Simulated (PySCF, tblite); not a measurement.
**C3H14BP2+: geometry, infrared bands and NMR shifts**

Aim: predict the infrared bands and NMR shifts of C3H14BP2+ (`CC[P@H+](C)[BH2-][PH3+]`).

Programs: tblite 0.8.0 and PySCF 2.14.0, with density-fitted response routines of our own. Each step states its level of theory. These are calculated values for one molecule in the gas phase, unless marked as measured. Atoms are numbered from 0 throughout.

## (1) Starting geometry

20 atoms, charge 1, multiplicity 1; geometry from: force field or distance geometry start.

Bonds of the start (Å): C0–C1 1.52, C1–P2 1.84, P2–C3 1.82, P2–B4 1.87, B4–P5 1.87, C0–H6 1.11, C0–H7 1.11, C0–H8 1.11, C1–H9 1.11, C1–H10 1.10, P2–H11 1.41, C3–H12 1.10, C3–H13 1.11, C3–H14 1.12, B4–H15 1.18, B4–H16 1.20, P5–H17 1.40, P5–H18 1.42, P5–H19 1.41.

## (2) Geometry optimisation with GFN2-xTB

The job: settings as JSON, then the geometry in Å.

```
{"job": {"kind": "relax", "xc": "GFN2-xTB", "basis": "xTB"}, "charge": 1, "multiplicity": 1}
C     -1.872800    -1.655500    -0.173900
C     -1.636100    -0.297300    -0.806200
P     -0.252900     0.432200     0.162400
C     -0.577700     2.217800     0.232800
B      1.305300    -0.005600    -0.778000
P      2.744700    -0.464400     0.326500
H     -2.737500    -2.131800    -0.673600
H     -0.948100    -2.261700    -0.243900
H     -2.132700    -1.586900     0.908200
H     -1.255700    -0.500800    -1.826400
H     -2.523200     0.346000    -0.798000
H     -0.228400    -0.075000     1.474000
H     -0.564600     2.624000    -0.787000
H      0.204200     2.730200     0.827700
H     -1.594400     2.458200     0.639200
H      1.569200     0.888800    -1.507500
H      1.055300    -0.973700    -1.441000
H      2.484400    -0.237300     1.683000
H      3.854400     0.309500    -0.107900
H      3.101500    -1.806000     0.067400
```

On the command line:

```sh
$ OMP_NUM_THREADS=1 python probes_run.py task.json out
```

One launch serves the whole session: the jobs run in the order shown.

The program printed:

```text
step      E/eV     max force
  0    -528.33135    1.139
  1    -528.46607    0.845
  2    -528.59735    0.727
  3    -528.66661    0.656
  4    -528.76283    0.452
  5    -528.78971    0.450
  6    -528.81523    0.430
  7    -528.83411    0.376
  8    -528.85361    0.261
  9    -528.86712    0.315
 10    -528.87687    0.302
 11    -528.88521    0.238
 12    -528.89323    0.199
 13    -528.89933    0.156
 14    -528.90342    0.165
 15    -528.90683    0.154
 16    -528.91083    0.198
 17    -528.91512    0.169
 18    -528.91859    0.156
 19    -528.92073    0.099
 20    -528.92213    0.108
 21    -528.92349    0.105
 22    -528.92501    0.095
 23    -528.92659    0.100
 24    -528.92822    0.091
 25    -528.92998    0.118
 26    -528.93178    0.112
 27    -528.93329    0.084
 28    -528.93433    0.067
 29    -528.93501    0.066
 30    -528.93560    0.062
 31    -528.93624    0.057
 32    -528.93688    0.059
 33    -528.93749    0.064
 34    -528.93813    0.062
 35    -528.93891    0.073
 36    -528.93984    0.079
 37    -528.94080    0.072
 38    -528.94172    0.080
 39    -528.94270    0.070
 40    -528.94383    0.095
 41    -528.94498    0.093
 42    -528.94597    0.069
 43    -528.94679    0.072
 44    -528.94752    0.058
 45    -528.94823    0.068
 46    -528.94889    0.056
 47    -528.94951    0.078
 48    -528.95022    0.083
 49    -528.95113    0.092
 50    -528.95220    0.096
 51    -528.95319    0.071
 52    -528.95408    0.073
 53    -528.95515    0.080
 54    -528.95656    0.101
 55    -528.95806    0.092
 56    -528.95911    0.075
 57    -528.95951    0.088
 58    -528.96031    0.078
 59    -528.96108    0.077
 60    -528.96232    0.072
 61    -528.96352    0.068
 62    -528.96450    0.076
 63    -528.96522    0.073
 64    -528.96599    0.068
 65    -528.96700    0.076
 66    -528.96813    0.069
 67    -528.96958    0.083
 68    -528.97112    0.098
 69    -528.97276    0.092
 70    -528.97450    0.118
 71    -528.97700    0.126
 72    -528.97899    0.142
 73    -528.98034    0.104
 74    -528.98176    0.092
 75    -528.98262    0.067
 76    -528.98369    0.068
 77    -528.98528    0.085
 78    -528.98672    0.074
 79    -528.98777    0.084
 80    -528.98862    0.076
 81    -528.98920    0.162
 82    -528.99062    0.100
 83    -528.99260    0.079
 84    -528.99466    0.062
 85    -528.99559    0.071
 86    -528.99643    0.070
 87    -528.99852    0.091
 88    -529.00027    0.090
 89    -529.00240    0.134
 90    -529.00441    0.138
 91    -529.00711    0.135
 92    -529.01119    0.150
 93    -529.01526    0.106
 94    -529.01811    0.118
 95    -529.02095    0.115
 96    -529.02268    0.081
 97    -529.02514    0.094
 98    -529.02666    0.072
 99    -529.02774    0.092
100    -529.02870    0.101
101    -529.03013    0.081
102    -529.03132    0.082
103    -529.03258    0.076
104    -529.03358    0.061
105    -529.03428    0.054
106    -529.03487    0.054
107    -529.03535    0.063
108    -529.03611    0.093
109    -529.03694    0.084
110    -529.03830    0.048
111    -529.03862    0.037
112    -529.03909    0.042
113    -529.03943    0.046
114    -529.03994    0.041
115    -529.04045    0.054
116    -529.04097    0.055
117    -529.04143    0.049
118    -529.04190    0.050
119    -529.04241    0.061
120    -529.04292    0.039
121    -529.04335    0.087
122    -529.04375    0.063
123    -529.04416    0.041
124    -529.04445    0.038
125    -529.04468    0.026
126    -529.04486    0.022
127    -529.04497    0.022
128    -529.04509    0.029
129    -529.04523    0.026
130    -529.04543    0.035
131    -529.04565    0.041
132    -529.04584    0.033
133    -529.04600    0.034
134    -529.04617    0.037
135    -529.04640    0.036
136    -529.04671    0.040
137    -529.04708    0.041
138    -529.04746    0.039
139    -529.04783    0.038
140    -529.04820    0.040
141    -529.04847    0.038
142    -529.04860    0.055
143    -529.04883    0.039
144    -529.04899    0.024
145    -529.04917    0.043
146    -529.04938    0.053
147    -529.04967    0.055
148    -529.05005    0.050
149    -529.05057    0.051
150    -529.05116    0.057
151    -529.05171    0.058
152    -529.05218    0.048
153    -529.05252    0.035
154    -529.05274    0.040
155    -529.05291    0.035
156    -529.05306    0.038
157    -529.05323    0.029
158    -529.05342    0.026
159    -529.05366    0.031
160    -529.05388    0.027
161    -529.05402    0.033
162    -529.05416    0.034
163    -529.05437    0.034
164    -529.05466    0.042
165    -529.05500    0.049
166    -529.05535    0.038
167    -529.05574    0.040
168    -529.05623    0.052
169    -529.05688    0.057
170    -529.05758    0.059
171    -529.05828    0.055
172    -529.05891    0.048
173    -529.05959    0.060
174    -529.06013    0.063
175    -529.06052    0.073
176    -529.06081    0.043
177    -529.06103    0.041
178    -529.06129    0.033
179    -529.06140    0.025
180    -529.06148    0.020
181    -529.06152    0.012
182    -529.06156    0.016
183    -529.06162    0.017
184    -529.06165    0.013
185    -529.06169    0.015
186    -529.06174    0.016
187    -529.06182    0.019
188    -529.06193    0.022
189    -529.06206    0.023
190    -529.06220    0.024
191    -529.06235    0.029
192    -529.06254    0.032
193    -529.06281    0.033
194    -529.06313    0.040
195    -529.06347    0.043
196    -529.06381    0.041
197    -529.06408    0.034
198    -529.06413    0.049
199    -529.06439    0.029
200    -529.06448    0.027
201    -529.06457    0.016
202    -529.06466    0.017
203    -529.06472    0.017
204    -529.06478    0.016
205    -529.06484    0.016
206    -529.06487    0.014
207    -529.06490    0.009
```

Relaxation path: (not every step is listed)

```tsv
step	energy from step 0 (eV)	largest force (eV/Å)
0	0.0000	1.1391
1	-0.1347	0.8450
2	-0.2660	0.7273
3	-0.3353	0.6564
4	-0.4315	0.4525
5	-0.4584	0.4502
6	-0.4839	0.4302
7	-0.5028	0.3761
8	-0.5223	0.2607
27	-0.6019	0.0836
46	-0.6175	0.0562
65	-0.6356	0.0763
84	-0.6633	0.0623
103	-0.7012	0.0761
122	-0.7124	0.0632
141	-0.7171	0.0377
160	-0.7225	0.0270
179	-0.7301	0.0255
198	-0.7328	0.0493
202	-0.7333	0.0172
203	-0.7334	0.0169
204	-0.7334	0.0164
205	-0.7335	0.0156
206	-0.7335	0.0145
207	-0.7335	0.0086
```

Distances of close pairs at the start and the end, largest changes first:

```tsv
bond	before (Å)	after (Å)	change (Å)
P2–B4	1.872	1.928	+0.056
P5–H18	1.421	1.375	-0.046
B4–P5	1.871	1.917	+0.046
P5–H19	1.412	1.379	-0.033
C3–H14	1.121	1.089	-0.032
C0–H8	1.115	1.089	-0.026
C0–H7	1.108	1.087	-0.021
P5–H17	1.400	1.379	-0.020
```

The end geometry stands in the next job.

## (3) Harmonic vibrations with GFN2-xTB

The job: settings as JSON, then the geometry in Å.

```
{"job": {"kind": "ir", "xc": "GFN2-xTB", "basis": "xTB"}, "charge": 1, "multiplicity": 1}
C     -2.054109    -1.733459    -0.692753
C     -1.849872    -0.221553    -0.650525
P     -0.291216     0.221861     0.192060
C     -0.347798     2.023091     0.451040
B      1.285462    -0.421875    -0.711479
P      2.851902     0.057483     0.284561
H     -2.996566    -1.965560    -1.181491
H     -1.255963    -2.219954    -1.248029
H     -2.082835    -2.149297     0.312798
H     -1.803629     0.186797    -1.664736
H     -2.679338     0.263450    -0.126985
H     -0.470606    -0.287506     1.471616
H     -0.284961     2.524337    -0.514929
H      0.490685     2.345427     1.067370
H     -1.277478     2.310510     0.940008
H      1.345696     0.099505    -1.775227
H      1.250827    -1.605286    -0.764418
H      3.190963     1.387856     0.418184
H      4.024183    -0.447745    -0.225616
H      2.949504    -0.357408     1.596122
```

The program printed:

```text
mode    cm-1     km/mol
  1      38.7      3.48
  2      65.1      0.01
  3     102.0      2.09
  4     132.9      0.09
  5     143.8      0.26
  6     167.8      1.15
  7     192.3      0.61
  8     217.8      0.76
  9     237.9      0.16
 10     312.8      1.96
 11     407.4      0.51
 12     444.3      3.75
 13     593.3      0.46
 14     623.0      1.49
 15     657.2      6.71
 16     706.3      5.15
 17     728.7      9.62
 18     765.0     16.13
 19     794.4     45.01
 20     827.1     32.00
 21     877.1    131.90
 22     924.9      5.16
 23     943.7     68.08
 24     975.5     91.89
 25    1012.9      3.48
 26    1019.0     21.96
 27    1033.7     53.70
 28    1067.4      8.78
 29    1082.1     12.14
 30    1085.4      7.70
 31    1154.7     14.68
 32    1202.9      1.30
 33    1246.5      2.81
 34    1327.0     18.02
 35    1406.7     10.10
 36    1415.3      9.78
 37    1417.6      6.23
 38    1422.9      7.69
 39    1481.6      7.75
 40    1486.8     12.74
 41    2331.0    143.50
 42    2386.9     49.49
 43    2419.2     84.16
 44    2453.1     58.21
 45    2496.5     28.95
 46    2513.2     40.38
 47    2939.9      4.15
 48    2946.7      4.69
 49    3000.3      3.47
 50    3002.9      3.84
 51    3009.8      1.01
 52    3031.2     13.48
 53    3048.0     10.61
 54    3058.1      5.21
```

The strongest bands and the atoms that carry them (share of the mass-weighted mode):

```tsv
cm⁻¹	km/mol	atoms
877	131.9	H13 26 %, H14 25 %, C3 13 %
944	68.1	H11 28 %, H16 25 %, H12 12 %
976	91.9	H15 23 %, H16 16 %, H11 13 %, B4 12 %
1034	53.7	H18 29 %, H19 23 %, H17 21 %
2331	143.5	H11 97 %
2387	49.5	H17 50 %, H19 40 %
2419	84.2	H19 52 %, H17 44 %
2453	58.2	H18 89 %
```

## (4) NMR shieldings: PBE0/pcSseg-1

Settings changed since step 3:

```diff
@@ -1,2 +1,2 @@
-{"job": {"kind": "ir", "xc": "GFN2-xTB", "basis": "xTB"}, "charge": 1, "multiplicity": 1}
+{"job": {"kind": "nmr", "xc": "PBE0", "basis": "pcSseg-1"}, "charge": 1, "multiplicity": 1}
 C     -2.054109    -1.733459    -0.692753
```

With the program's defaults for keys left out, this is: GIAO PBE0/pcSseg-1 NMR shielding, non-relativistic, gas phase.

The program printed:

```text
coarse grid: 16272 points
cycle   1  E = -829.4894384610  dE =  6.144e-01  |g| = 4.511e-01  |ddm| = 3.725e+00
cycle   2  E = -829.4887205148  dE =  7.179e-04  |g| = 4.557e-01  |ddm| = 1.012e+00
cycle   3  E = -829.5465136428  dE = -5.779e-02  |g| = 3.547e-02  |ddm| = 5.201e-01
cycle   4  E = -829.5467572310  dE = -2.436e-04  |g| = 1.857e-02  |ddm| = 4.688e-02
cycle   5  E = -829.5468429114  dE = -8.568e-05  |g| = 3.866e-03  |ddm| = 1.820e-02
cycle   6  E = -829.5468468502  dE = -3.939e-06  |g| = 8.100e-04  |ddm| = 4.787e-03
final grid: 143896 points
cycle   7  E = -829.5828404429  dE = -3.652e-05  |g| = 8.757e-03  |ddm| = 3.130e-02
cycle   8  E = -829.5828372647  dE =  3.178e-06  |g| = 9.543e-03  |ddm| = 1.473e-02
cycle   9  E = -829.5828605949  dE = -2.333e-05  |g| = 4.667e-04  |ddm| = 7.885e-03
cycle  10  E = -829.5828606502  dE = -5.527e-08  |g| = 1.586e-04  |ddm| = 6.396e-04
cycle  11  E = -829.5828606566  dE = -6.370e-09  |g| = 4.455e-05  |ddm| = 1.940e-04
cycle  12  E = -829.5828606571  dE = -5.309e-10  |g| = 8.365e-06  |ddm| = 5.284e-05
converged SCF energy = -829.5828606571

GIAO shielding tensors (ppm)
atom      isotropic    diamagn.    paramagn.     s11        s22        s33       span
  0 C      176.007     248.012     -72.005    167.575    172.188    188.258     20.683
  1 C      164.622     256.534     -91.912    148.282    168.196    177.387     29.105
  2 P      365.314     971.608    -606.294    333.815    369.031    393.097     59.282
  3 C      179.824     256.391     -76.567    172.021    177.006    190.444     18.423
  4 B      151.965     194.531     -42.565    147.929    151.025    156.942      9.013
  5 P      483.348     968.084    -484.736    451.929    467.779    530.337     78.408
  6 H       29.649      26.654       2.996     24.372     26.349     38.227     13.855
  7 H       30.227      30.097       0.130     24.632     30.097     35.951     11.320
  8 H       30.589      29.893       0.696     25.870     28.713     37.183     11.313
  9 H       29.537      32.306      -2.769     24.912     28.335     35.364     10.451
 10 H       29.341      31.689      -2.348     23.437     28.607     35.978     12.541
 11 H       27.074      33.408      -6.334     23.655     24.885     32.683      9.028
 12 H       30.040      31.309      -1.269     25.832     27.281     37.007     11.175
 13 H       30.364      31.887      -1.523     24.538     28.904     37.651     13.113
 14 H       29.744      30.494      -0.749     24.225     27.200     37.808     13.583
 15 H       30.033      30.400      -0.367     25.582     29.674     34.843      9.260
 16 H       29.773      30.366      -0.593     24.247     30.472     34.600     10.353
 17 H       27.420      28.650      -1.230     22.565     24.852     34.844     12.278
 18 H       26.989      26.621       0.369     22.278     23.037     35.652     13.374
 19 H       27.498      28.859      -1.361     22.940     24.312     35.243     12.303
```

Wall time 76 s (1 thread, shared host).

The references, computed at this level on geometries of the same kind, shield at (ppm): ¹H TMS 31.72, ¹³C TMS 186.9, ³¹P H3PO4 318.4, ¹¹B BF3·OEt2 100.1. Their shielding less the atom's gives the shift. The references are single molecules in the gas phase, so shifts against H2O, NH3, PH3, H3PO4 or CFCl3 are not on the usual liquid scales and can be off by tens of ppm. Atoms listed in one row are averaged.

```tsv
atoms	environment	σ (ppm)	δ (ppm)
C1	sp3 CH2 bonded to P	164.6	22.3
C0	methyl carbon	176.0	10.9
C3	methyl carbon bonded to P	179.8	7.1
H11	hydrogen on a phosphorus bonded to 2 C, B	27.07	4.64
H17, H18, H19	hydrogen on a phosphorus bonded to B	27.30	4.41
H10	hydrogen on an sp3 CH2 bonded to P	29.34	2.38
H9	hydrogen on an sp3 CH2 bonded to P	29.54	2.18
H16	hydrogen on a boron bonded to 2 P	29.77	1.94
H15	hydrogen on a boron bonded to 2 P	30.03	1.68
H12, H13, H14	hydrogen on a methyl carbon bonded to P	30.05	1.67
H6, H7, H8	hydrogen on a methyl carbon	30.16	1.56
P2	phosphorus bonded to 2 C, B, H	365.3	-46.9
P5	phosphorus bonded to B, 3 H	483.3	-165.0
B4	boron bonded to 2 P, 2 H	152.0	-51.9
```

Charges from the same density, by scheme (e):

```tsv
atoms	Mulliken	IAO	Hirshfeld	ESP fit
C0	-0.28	-0.42	-0.10	-0.36
C1	-0.46	-0.44	-0.07	-0.09
P2	0.28	0.91	0.38	0.45
C3	-0.47	-0.63	-0.13	-0.64
B4	-0.40	-0.68	-0.10	-0.14
P5	0.12	0.60	0.37	0.23
```

Mayer bond orders: C0–C1 1.04, C1–P2 1.00, P2–C3 1.03, P2–B4 0.86, B4–P5 0.83.

## (5) What came out

| quantity | value |
| --- | --- |
| strongest single infrared mode (GFN2-xTB) | 2331 cm⁻¹, 144 km/mol |
| zero-point energy (GFN2-xTB) | 100.6 kcal/mol |
| ¹³C shifts against TMS (PBE0/pcSseg-1) | 22.3, 10.9, 7.1 ppm |
| ¹H shifts against TMS (PBE0/pcSseg-1, means over atoms taken as alike) | 4.64, 4.41, 2.38, 2.18, 1.94, 1.68, 1.67, 1.56 ppm |
| ³¹P shifts against H3PO4 (PBE0/pcSseg-1) | -46.9, -165.0 ppm |
| ¹¹B shifts against BF3·OEt2 (PBE0/pcSseg-1) | -51.9 ppm |

Over 207 steps the energy fell by 0.734 eV; of the close pairs, P2–B4 changed most, 1.872 to 1.928 Å. No mode is imaginary among the 54: a minimum at this level. The strongest single mode, at 2331 cm⁻¹, moves mainly H11. GFN2-xTB is a fitted tight-binding method: band positions and strengths are rough. Its intensities can rank the bands wrongly. At PBE0/pcSseg-1: The widest tensor belongs to P5: span 78 ppm, with a paramagnetic part of -485 ppm.
